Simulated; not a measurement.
# BeSi2: the cost of one run

Computed with an electronic-structure code (DFT PBEsol, scalar-relativistic, plane waves, PAW, unless a step's input says otherwise).

1 further run of the same task is left out (set aside as unsound or not needed).

## 1. The system as given

The structure is trigonal, space group P-3m1 (No. 164). Conventional cell: a = 3.850 Å, b = 3.850 Å, c = 5.200 Å, α = 90.00°, β = 90.00°, γ = 120.00°. Ca (site symmetry -3m) has 6 Si at 3.04 Å as nearest neighbours. Si (site symmetry 3m) is surrounded by 3 Si at 2.45 Å and 3 Ca at 3.04 Å.

Structure file:

```cif
data_structure
_symmetry_space_group_name_H-M 'P 1'
_symmetry_Int_Tables_number 1
_cell_length_a 3.8500
_cell_length_b 3.8500
_cell_length_c 5.2000
_cell_angle_alpha 90.000
_cell_angle_beta 90.000
_cell_angle_gamma 120.000
_cell_volume 66.75
loop_
_atom_site_label
_atom_site_type_symbol
_atom_site_fract_x
_atom_site_fract_y
_atom_site_fract_z
_atom_site_occupancy
Ca1 Ca 0.00000 0.00000 0.00000 1
Si1 Si 0.33333 0.66667 0.40000 1
Si2 Si 0.66667 0.33333 0.60000 1
```

The structure comes from the Crystallography Open Database.

## 2. One element swapped, cell strained: Ca → Be, first probe

The change: Be takes all sites of Ca, and lengths are scaled by 0.879 as a first guess of the size; strain xx, yy, zz, yz, xz, xy = +2.9, +2.9, +2.9, +0.0, +0.0, +0.0 %.

Contents of input.yaml:

```yaml
crystal:
  lattice:
    - [3.4851166268, 0.0, 0.0]
    - [-1.7425583134, 3.0181995341, 0.0]
    - [0.0, 0.0, 4.7071693467]
  atoms:
    - { symbol: Be, position: [0.0, 0.0, 0.0] }
    - { symbol: Si, position: [0.3333333333, 0.6666666667, 0.4] }
    - { symbol: Si, position: [0.6666666667, 0.3333333333, 0.6] }
basis:
  ecutwfc: 420
kpoints:
  mp_grid: { grid: [6, 6, 4] }
hamiltonian:
  xc: pbesol
scf:
  occupations: { method: gaussian, width: 0.1 }
output:
  forces: true
  stress: true
  eigenvalues: true
```

Q: Estimate wall time and peak memory on 1 thread of an Arm CPU, shared host.

About 1.7 s, with a peak of 0.27 GiB.
